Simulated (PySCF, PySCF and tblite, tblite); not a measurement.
# C₅H₆OS: conformers and averaged spectra

Aim: find the conformers of C₅H₆OS (`COc1cccs1`), weigh them, and average their properties.

Computed with tblite 0.8.0 (tight binding) and PySCF 2.14.0 (DFT, with response routines of our own); each step states its level. Atoms count from 0 throughout.

## Step 1: The starting structure

13 atoms, charge 0, multiplicity 1; geometry from: MMFF94s geometry.

Bonds of the start (Å): C0–H7 1.09, C0–H8 1.09, C0–H9 1.10, C0–O1 1.41, C2–C3 1.37, C2–S6 1.73, C3–C4 1.42, C3–H10 1.09, C4–C5 1.38, C4–H11 1.08, C5–H12 1.08, C5–S6 1.70, O1–C2 1.35.

## Step 2: GFN2-xTB relaxation, conformer 1

Job settings and geometry (Å):

```
{"job": {"xc": "GFN2-xTB", "basis": "xTB", "kind": "relax"}, "charge": 0, "multiplicity": 1}
C     -2.443000     0.139000    -0.262800
O     -1.398900    -0.772900    -0.033700
C     -0.133500    -0.302600     0.057900
C      0.977000    -1.070200     0.272700
C      2.189600    -0.334600     0.328300
C      1.963400     1.008200     0.119300
S      0.312800     1.356300    -0.112400
H     -3.380600    -0.421000    -0.289000
H     -2.328500     0.637200    -1.228500
H     -2.537600     0.870100     0.555200
H      0.913200    -2.152500     0.411800
H      3.168000    -0.763700     0.488100
H      2.693600     1.807300     0.110600
```

Launch:

```bash
OMP_NUM_THREADS=1 python ens_run.py task.json out
```

One launch serves the whole session.

Standard output:

```text
step      E/eV     max force
  0    -572.73886    1.318
  1    -572.77567    0.498
  2    -572.78402    0.261
  3    -572.78945    0.203
  4    -572.79662    0.217
  5    -572.79949    0.136
  6    -572.80112    0.121
  7    -572.80198    0.074
  8    -572.80263    0.073
  9    -572.80311    0.061
 10    -572.80357    0.066
 11    -572.80403    0.060
 12    -572.80454    0.058
 13    -572.80513    0.071
 14    -572.80575    0.075
 15    -572.80624    0.059
 16    -572.80653    0.045
 17    -572.80673    0.038
 18    -572.80673    0.038
 19    -572.80683    0.036
 20    -572.80709    0.040
 21    -572.80716    0.042
 22    -572.80734    0.029
 23    -572.80741    0.021
 24    -572.80746    0.019
 25    -572.80749    0.017
 26    -572.80752    0.011
 27    -572.80753    0.012
 28    -572.80755    0.013
 29    -572.80757    0.016
 30    -572.80760    0.016
 31    -572.80763    0.012
 32    -572.80764    0.011
 33    -572.80765    0.014
 34    -572.80767    0.015
 35    -572.80768    0.011
 36    -572.80769    0.007
 37    -572.80769    0.004
 38    -572.80770    0.003
```

Relaxing gained 0.069 eV and moved the atoms by 0.05 Å on average (rms).

GFN2-xTB relaxation, conformer 2:

Job settings and geometry (Å):

```
{"job": {"xc": "GFN2-xTB", "basis": "xTB", "kind": "relax"}, "charge": 0, "multiplicity": 1}
C     -2.349300    -0.053800    -0.030100
O     -1.361000    -0.910300     0.478700
C     -0.076100    -0.539200     0.305500
C      0.461500     0.581100    -0.327100
C      1.887200     0.580200    -0.281700
C      2.388100    -0.523800     0.351800
S      1.155200    -1.553000     0.911300
H     -3.327800    -0.485000     0.202400
H     -2.268300     0.037200    -1.116200
H     -2.315000     0.933100     0.451200
H     -0.129600     1.353800    -0.781200
H      2.505300     1.355700    -0.716600
H      3.425400    -0.775400     0.534300
```

Standard output:

```text
step      E/eV     max force
  0    -572.67786    1.940
  1    -572.72941    0.742
  2    -572.73896    0.216
  3    -572.74188    0.190
  4    -572.74682    0.133
  5    -572.74809    0.106
  6    -572.74913    0.078
  7    -572.74957    0.051
  8    -572.74973    0.023
  9    -572.74973    0.023
 10    -572.74976    0.018
 11    -572.74980    0.013
 12    -572.74982    0.011
 13    -572.74983    0.010
 14    -572.74984    0.009
 15    -572.74985    0.011
 16    -572.74986    0.011
 17    -572.74987    0.010
 18    -572.74988    0.010
 19    -572.74989    0.007
 20    -572.74990    0.007
 21    -572.74990    0.007
 22    -572.74991    0.011
 23    -572.74992    0.011
 24    -572.74992    0.006
 25    -572.74993    0.005
 26    -572.74993    0.004
 27    -572.74993    0.006
 28    -572.74993    0.003
```

The energy fell by 0.072 eV, and the atoms moved 0.02 Å (root mean square).

## Step 3: Shieldings, conformer 1: KT2/pcSseg-1 in chloroform

Job settings and geometry (Å):

```
{"job": {"xc": "KT2", "basis": "pcSseg-1", "solvent": "chloroform", "kind": "nmr", "pop": true}, "charge": 0, "multiplicity": 1}
C     -2.414299     0.146442    -0.258850
O     -1.400060    -0.800791    -0.024507
C     -0.140882    -0.334668     0.058050
C      0.968260    -1.093159     0.281119
C      2.151490    -0.320513     0.316250
C      1.934168     1.001084     0.122319
S      0.260508     1.351279    -0.112889
H     -3.348477    -0.410355    -0.292445
H     -2.257121     0.665266    -1.210481
H     -2.453064     0.889248     0.545035
H      0.930667    -2.157643     0.413546
H      3.126129    -0.743352     0.481336
H      2.638292     1.807648     0.099142
```

Standard output:

```text
coarse grid: 11864 points
cycle   1  E = -674.9960863763  dE =  1.131e+00  |g| = 6.715e-01  |ddm| = 3.558e+00
cycle   2  E = -674.7915125029  dE =  2.046e-01  |g| = 1.165e+00  |ddm| = 1.620e+00
cycle   3  E = -675.0876960026  dE = -2.962e-01  |g| = 1.549e-01  |ddm| = 1.184e+00
cycle   4  E = -675.0927138744  dE = -5.018e-03  |g| = 5.190e-02  |ddm| = 1.886e-01
cycle   5  E = -675.0931297143  dE = -4.158e-04  |g| = 3.024e-02  |ddm| = 7.002e-02
cycle   6  E = -675.0933683471  dE = -2.386e-04  |g| = 8.218e-03  |ddm| = 3.928e-02
cycle   7  E = -675.0933855007  dE = -1.715e-05  |g| = 2.430e-03  |ddm| = 1.043e-02
cycle   8  E = -675.0933869532  dE = -1.453e-06  |g| = 4.683e-04  |ddm| = 2.608e-03
final grid: 111232 points
cycle   9  E = -675.1619163526  dE = -1.885e-04  |g| = 2.046e-02  |ddm| = 7.123e-02
cycle  10  E = -675.1616912248  dE =  2.251e-04  |g| = 3.420e-02  |ddm| = 5.422e-02
cycle  11  E = -675.1620033439  dE = -3.121e-04  |g| = 5.220e-03  |ddm| = 4.133e-02
cycle  12  E = -675.1620098887  dE = -6.545e-06  |g| = 2.163e-03  |ddm| = 6.539e-03
cycle  13  E = -675.1620110959  dE = -1.207e-06  |g| = 5.468e-04  |ddm| = 2.475e-03
cycle  14  E = -675.1620111761  dE = -8.023e-08  |g| = 1.258e-04  |ddm| = 6.545e-04
cycle  15  E = -675.1620111798  dE = -3.662e-09  |g| = 5.190e-05  |ddm| = 1.574e-04
cycle  16  E = -675.1620111804  dE = -6.467e-10  |g| = 1.345e-05  |ddm| = 5.303e-05
converged SCF energy = -675.1620111804

GIAO shielding tensors (ppm)
atom      isotropic    diamagn.    paramagn.     s11        s22        s33       span
  0 C      123.868     246.846    -122.977     91.848     97.003    182.754     90.906
  1 O      218.348     396.473    -178.124     97.194    272.214    285.637    188.442
  2 C       20.094     259.899    -239.806    -24.402     25.082     59.601     84.002
  3 C       86.977     251.245    -164.267     33.916     76.846    150.170    116.254
  4 C       65.196     251.937    -186.741    -10.750     53.970    152.368    163.118
  5 C       79.413     261.261    -181.848      5.877     91.315    141.047    135.170
  6 S      358.058    1060.100    -702.041    244.959    369.205    460.011    215.051
  7 H       27.106      27.374      -0.268     22.810     25.357     33.152     10.342
  8 H       27.646      29.232      -1.586     24.236     25.564     33.137      8.901
  9 H       27.647      29.161      -1.514     24.240     25.564     33.137      8.897
 10 H       25.217      31.395      -6.178     21.662     25.175     28.814      7.153
 11 H       24.649      30.135      -5.485     21.652     24.261     28.035      6.383
 12 H       25.304      31.173      -5.869     21.707     25.000     29.205      7.497
```

Wall time 15 s (1 thread of Arm Neoverse V1, shared host); peak memory 0.76 GiB.

In short: HOMO -5.09 eV, LUMO -0.86 eV; dipole 1.38 D.

## Step 4: Single-point energy, conformer 1: PBE0/def2-SVP in chloroform

Changed since step 3:

```diff
@@ -1,2 +1,2 @@
-{"job": {"xc": "KT2", "basis": "pcSseg-1", "solvent": "chloroform", "kind": "nmr", "pop": true}, "charge": 0, "multiplicity": 1}
+{"job": {"xc": "PBE0", "basis": "def2-SVP", "solvent": "chloroform", "kind": "sp"}, "charge": 0, "multiplicity": 1}
 C     -2.414299     0.146442    -0.258850
```

Standard output:

```text
coarse grid: 11864 points
cycle   1  E = -666.6192088495  dE =  1.249e+00  |g| = 5.140e-01  |ddm| = 4.105e+00
cycle   2  E = -666.5717840967  dE =  4.742e-02  |g| = 6.958e-01  |ddm| = 1.157e+00
cycle   3  E = -666.6760403767  dE = -1.043e-01  |g| = 6.021e-02  |ddm| = 7.194e-01
cycle   4  E = -666.6768148180  dE = -7.744e-04  |g| = 2.367e-02  |ddm| = 9.078e-02
cycle   5  E = -666.6769422846  dE = -1.275e-04  |g| = 9.337e-03  |ddm| = 3.488e-02
cycle   6  E = -666.6769627861  dE = -2.050e-05  |g| = 3.051e-03  |ddm| = 1.308e-02
cycle   7  E = -666.6769650211  dE = -2.235e-06  |g| = 6.900e-04  |ddm| = 3.439e-03
final grid: 111232 points
cycle   8  E = -666.7579680548  dE = -1.839e-05  |g| = 1.120e-02  |ddm| = 3.440e-02
cycle   9  E = -666.7579386718  dE =  2.938e-05  |g| = 1.601e-02  |ddm| = 2.612e-02
cycle  10  E = -666.7579971708  dE = -5.850e-05  |g| = 1.592e-03  |ddm| = 1.615e-02
cycle  11  E = -666.7579977731  dE = -6.024e-07  |g| = 2.457e-04  |ddm| = 1.803e-03
cycle  12  E = -666.7579977862  dE = -1.312e-08  |g| = 1.054e-04  |ddm| = 3.714e-04
cycle  13  E = -666.7579977889  dE = -2.673e-09  |g| = 2.918e-05  |ddm| = 1.228e-04
cycle  14  E = -666.7579977891  dE = -1.944e-10  |g| = 1.033e-05  |ddm| = 3.909e-05
converged SCF energy = -666.7579977891
```

It took 6.2 s on 1 thread of Arm Neoverse V1, shared host; peak memory 0.68 GiB.

In short: HOMO -6.07 eV, LUMO 0.11 eV; dipole 1.28 D.

## Step 5: Shieldings, conformer 2: KT2/pcSseg-1 in chloroform

Job settings and geometry (Å):

```
{"job": {"xc": "KT2", "basis": "pcSseg-1", "solvent": "chloroform", "kind": "nmr", "pop": false}, "charge": 0, "multiplicity": 1}
C     -2.348183    -0.046247    -0.032219
O     -1.357450    -0.907119     0.481029
C     -0.075024    -0.522214     0.294009
C      0.455102     0.571100    -0.317641
C      1.872022     0.567678    -0.279689
C      2.385354    -0.512154     0.351150
S      1.149070    -1.575702     0.928464
H     -3.301169    -0.511557     0.211174
H     -2.256325     0.059057    -1.117705
H     -2.291444     0.942655     0.433209
H     -0.119973     1.352066    -0.779675
H      2.471924     1.348760    -0.711210
H      3.411706    -0.765836     0.521377
```

Standard output:

```text
coarse grid: 11864 points
cycle   1  E = -674.9994202965  dE =  1.110e+00  |g| = 6.599e-01  |ddm| = 3.543e+00
cycle   2  E = -674.8240389821  dE =  1.754e-01  |g| = 1.109e+00  |ddm| = 1.689e+00
cycle   3  E = -675.0878677494  dE = -2.638e-01  |g| = 1.467e-01  |ddm| = 1.206e+00
cycle   4  E = -675.0922097525  dE = -4.342e-03  |g| = 4.912e-02  |ddm| = 1.750e-01
cycle   5  E = -675.0926288273  dE = -4.191e-04  |g| = 2.477e-02  |ddm| = 6.507e-02
cycle   6  E = -675.0927816051  dE = -1.528e-04  |g| = 7.996e-03  |ddm| = 3.373e-02
cycle   7  E = -675.0927976646  dE = -1.606e-05  |g| = 2.515e-03  |ddm| = 1.003e-02
cycle   8  E = -675.0927992843  dE = -1.620e-06  |g| = 5.041e-04  |ddm| = 3.028e-03
final grid: 111232 points
cycle   9  E = -675.1623050379  dE = -1.971e-04  |g| = 2.095e-02  |ddm| = 7.166e-02
cycle  10  E = -675.1620643059  dE =  2.407e-04  |g| = 3.539e-02  |ddm| = 5.651e-02
cycle  11  E = -675.1623966458  dE = -3.323e-04  |g| = 4.985e-03  |ddm| = 4.281e-02
cycle  12  E = -675.1624026637  dE = -6.018e-06  |g| = 2.174e-03  |ddm| = 6.471e-03
cycle  13  E = -675.1624039371  dE = -1.273e-06  |g| = 4.179e-04  |ddm| = 2.347e-03
cycle  14  E = -675.1624039822  dE = -4.515e-08  |g| = 1.293e-04  |ddm| = 5.466e-04
cycle  15  E = -675.1624039861  dE = -3.922e-09  |g| = 5.094e-05  |ddm| = 1.645e-04
cycle  16  E = -675.1624039867  dE = -5.762e-10  |g| = 1.392e-05  |ddm| = 5.150e-05
converged SCF energy = -675.1624039867

GIAO shielding tensors (ppm)
atom      isotropic    diamagn.    paramagn.     s11        s22        s33       span
  0 C      125.619     247.063    -121.444     94.175    100.822    181.861     87.686
  1 O      222.182     396.487    -174.305    113.893    254.627    298.025    184.132
  2 C       18.630     256.196    -237.566    -26.260     20.492     61.659     87.918
  3 C       90.774     256.141    -165.367     37.387     72.428    162.507    125.121
  4 C       66.060     251.217    -185.157     -8.209     56.122    150.267    158.476
  5 C       77.342     261.496    -184.154     -0.672     93.852    138.847    139.518
  6 S      344.603    1058.505    -713.902    228.310    384.861    420.638    192.328
  7 H       27.186      27.542      -0.356     22.974     25.451     33.134     10.159
  8 H       27.645      29.823      -2.178     24.501     25.088     33.344      8.843
  9 H       27.648      29.828      -2.180     24.513     25.089     33.343      8.830
 10 H       25.533      33.234      -7.700     21.997     25.888     28.715      6.717
 11 H       24.837      30.555      -5.718     21.951     24.539     28.022      6.071
 12 H       25.316      30.583      -5.267     21.955     25.075     28.917      6.963
```

It took 13 s on 1 thread of Arm Neoverse V1, shared host; peak memory 0.85 GiB.

This run: HOMO -5.14 eV, LUMO -0.91 eV; dipole 2.26 D.

## Step 6: Single-point energy, conformer 2: PBE0/def2-SVP in chloroform

Changed since step 5:

```diff
@@ -1,2 +1,2 @@
-{"job": {"xc": "KT2", "basis": "pcSseg-1", "solvent": "chloroform", "kind": "nmr", "pop": false}, "charge": 0, "multiplicity": 1}
+{"job": {"xc": "PBE0", "basis": "def2-SVP", "solvent": "chloroform", "kind": "sp"}, "charge": 0, "multiplicity": 1}
 C     -2.348183    -0.046247    -0.032219
```

Standard output:

```text
coarse grid: 11864 points
cycle   1  E = -666.6227362252  dE =  1.224e+00  |g| = 5.002e-01  |ddm| = 4.077e+00
cycle   2  E = -666.5854939713  dE =  3.724e-02  |g| = 6.571e-01  |ddm| = 1.055e+00
cycle   3  E = -666.6760955018  dE = -9.060e-02  |g| = 6.067e-02  |ddm| = 6.312e-01
cycle   4  E = -666.6768453335  dE = -7.498e-04  |g| = 2.431e-02  |ddm| = 8.562e-02
cycle   5  E = -666.6769840935  dE = -1.388e-04  |g| = 8.608e-03  |ddm| = 3.436e-02
cycle   6  E = -666.6770017548  dE = -1.766e-05  |g| = 2.971e-03  |ddm| = 1.290e-02
cycle   7  E = -666.6770038888  dE = -2.134e-06  |g| = 6.984e-04  |ddm| = 3.474e-03
final grid: 111232 points
cycle   8  E = -666.7586506851  dE = -2.288e-05  |g| = 1.209e-02  |ddm| = 3.870e-02
cycle   9  E = -666.7586119261  dE =  3.876e-05  |g| = 1.793e-02  |ddm| = 2.804e-02
cycle  10  E = -666.7586839814  dE = -7.206e-05  |g| = 1.628e-03  |ddm| = 1.796e-02
cycle  11  E = -666.7586846159  dE = -6.344e-07  |g| = 2.470e-04  |ddm| = 1.892e-03
cycle  12  E = -666.7586846285  dE = -1.260e-08  |g| = 1.128e-04  |ddm| = 3.759e-04
cycle  13  E = -666.7586846314  dE = -2.975e-09  |g| = 3.191e-05  |ddm| = 1.316e-04
cycle  14  E = -666.7586846317  dE = -2.311e-10  |g| = 1.184e-05  |ddm| = 4.427e-05
converged SCF energy = -666.7586846317
```

Run time: 6 s. Hardware: 1 thread of Arm Neoverse V1, shared host; peak memory 0.69 GiB.

In short: HOMO -6.13 eV, LUMO 0.08 eV; dipole 2.26 D.

## Step 7: Excited states, conformer 1: PBE0/def2-SVPD in chloroform

Job settings and geometry (Å):

```
{"job": {"xc": "PBE0", "basis": "def2-SVPD", "nstates": 6, "ntriplets": 0, "solvent": "chloroform", "kind": "uv"}, "charge": 0, "multiplicity": 1}
C     -2.414299     0.146442    -0.258850
O     -1.400060    -0.800791    -0.024507
C     -0.140882    -0.334668     0.058050
C      0.968260    -1.093159     0.281119
C      2.151490    -0.320513     0.316250
C      1.934168     1.001084     0.122319
S      0.260508     1.351279    -0.112889
H     -3.348477    -0.410355    -0.292445
H     -2.257121     0.665266    -1.210481
H     -2.453064     0.889248     0.545035
H      0.930667    -2.157643     0.413546
H      3.126129    -0.743352     0.481336
H      2.638292     1.807648     0.099142
```

Standard output:

```text
coarse grid: 11864 points
cycle   1  E = -666.6407017731  dE =  1.246e+00  |g| = 5.040e-01  |ddm| = 7.358e+00
cycle   2  E = -666.5908110524  dE =  4.989e-02  |g| = 6.959e-01  |ddm| = 2.191e+00
cycle   3  E = -666.6959488370  dE = -1.051e-01  |g| = 6.053e-02  |ddm| = 1.279e+00
cycle   4  E = -666.6967396476  dE = -7.908e-04  |g| = 2.448e-02  |ddm| = 2.020e-01
cycle   5  E = -666.6968804238  dE = -1.408e-04  |g| = 9.343e-03  |ddm| = 1.054e-01
cycle   6  E = -666.6969004825  dE = -2.006e-05  |g| = 3.277e-03  |ddm| = 2.388e-02
cycle   7  E = -666.6969030687  dE = -2.586e-06  |g| = 7.062e-04  |ddm| = 7.729e-03
final grid: 111232 points
cycle   8  E = -666.7777559580  dE = -2.408e-05  |g| = 1.147e-02  |ddm| = 2.002e-01
cycle   9  E = -666.7777220653  dE =  3.389e-05  |g| = 1.680e-02  |ddm| = 4.720e-02
cycle  10  E = -666.7777857683  dE = -6.370e-05  |g| = 1.722e-03  |ddm| = 3.405e-02
cycle  11  E = -666.7777864739  dE = -7.056e-07  |g| = 2.796e-04  |ddm| = 3.157e-03
cycle  12  E = -666.7777864908  dE = -1.688e-08  |g| = 1.252e-04  |ddm| = 1.157e-03
cycle  13  E = -666.7777864946  dE = -3.794e-09  |g| = 3.407e-05  |ddm| = 3.538e-04
cycle  14  E = -666.7777864948  dE = -2.667e-10  |g| = 1.220e-05  |ddm| = 1.185e-04
converged SCF energy = -666.7777864948

Static polarisability (au): isotropic 100.395, principal 67.601 107.837 125.747

Singlet excitations
state   eV       nm        f      main configurations
  1   5.2970    234.1   0.15166   H->L 0.90
  2   5.2974    234.0   0.01177   H->L+1 0.88
  3   5.7977    213.9   0.00356   H->L+2 0.90
  4   6.0684    204.3   0.03644   H-1->L 0.68, H->L+4 0.29
  5   6.3023    196.7   0.00020   H-1->L+1 0.89
  6   6.3876    194.1   0.00878   H->L+3 0.85
```

It took 26 s on 1 thread of Arm Neoverse V1, shared host; peak memory 0.9 GiB.

This run: HOMO -6.17 eV, LUMO -0.12 eV; dipole 1.14 D; S1 5.30 eV.

## Step 8: Excited states, conformer 2: PBE0/def2-SVPD in chloroform

Job settings and geometry (Å):

```
{"job": {"xc": "PBE0", "basis": "def2-SVPD", "nstates": 6, "ntriplets": 0, "solvent": "chloroform", "kind": "uv"}, "charge": 0, "multiplicity": 1}
C     -2.348183    -0.046247    -0.032219
O     -1.357450    -0.907119     0.481029
C     -0.075024    -0.522214     0.294009
C      0.455102     0.571100    -0.317641
C      1.872022     0.567678    -0.279689
C      2.385354    -0.512154     0.351150
S      1.149070    -1.575702     0.928464
H     -3.301169    -0.511557     0.211174
H     -2.256325     0.059057    -1.117705
H     -2.291444     0.942655     0.433209
H     -0.119973     1.352066    -0.779675
H      2.471924     1.348760    -0.711210
H      3.411706    -0.765836     0.521377
```

Standard output:

```text
coarse grid: 11864 points
cycle   1  E = -666.6441027428  dE =  1.222e+00  |g| = 4.910e-01  |ddm| = 7.066e+00
cycle   2  E = -666.6046746360  dE =  3.943e-02  |g| = 6.575e-01  |ddm| = 1.739e+00
cycle   3  E = -666.6961644548  dE = -9.149e-02  |g| = 6.044e-02  |ddm| = 1.046e+00
cycle   4  E = -666.6969120967  dE = -7.476e-04  |g| = 2.385e-02  |ddm| = 1.679e-01
cycle   5  E = -666.6970471493  dE = -1.351e-04  |g| = 8.299e-03  |ddm| = 9.230e-02
cycle   6  E = -666.6970634656  dE = -1.632e-05  |g| = 2.991e-03  |ddm| = 2.293e-02
cycle   7  E = -666.6970656663  dE = -2.201e-06  |g| = 7.227e-04  |ddm| = 7.402e-03
final grid: 111232 points
cycle   8  E = -666.7786221344  dE = -3.053e-05  |g| = 1.232e-02  |ddm| = 1.471e-01
cycle   9  E = -666.7785782928  dE =  4.384e-05  |g| = 1.873e-02  |ddm| = 5.147e-02
cycle  10  E = -666.7786558667  dE = -7.757e-05  |g| = 1.756e-03  |ddm| = 3.517e-02
cycle  11  E = -666.7786566042  dE = -7.375e-07  |g| = 3.026e-04  |ddm| = 3.124e-03
cycle  12  E = -666.7786566238  dE = -1.957e-08  |g| = 1.357e-04  |ddm| = 1.217e-03
cycle  13  E = -666.7786566280  dE = -4.286e-09  |g| = 4.135e-05  |ddm| = 3.552e-04
cycle  14  E = -666.7786566284  dE = -3.985e-10  |g| = 1.420e-05  |ddm| = 1.334e-04
converged SCF energy = -666.7786566284

Static polarisability (au): isotropic 100.223, principal 68.121 110.374 122.175

Singlet excitations
state   eV       nm        f      main configurations
  1   5.2832    234.7   0.17671   H->L 0.97
  2   5.2922    234.3   0.00110   H->L+1 0.97
  3   5.9022    210.1   0.00317   H->L+2 0.96
  4   6.0570    204.7   0.08227   H-1->L 0.77, H->L+5 0.20
  5   6.2217    199.3   0.00004   H-1->L+1 0.94
  6   6.5014    190.7   0.00061   H->L+3 0.88
```

Run time: 27 s. Hardware: 1 thread of Arm Neoverse V1, shared host; peak memory 0.9 GiB.

This run: HOMO -6.23 eV, LUMO -0.18 eV; dipole 2.36 D; S1 5.28 eV.

[end of part 1 of 2]
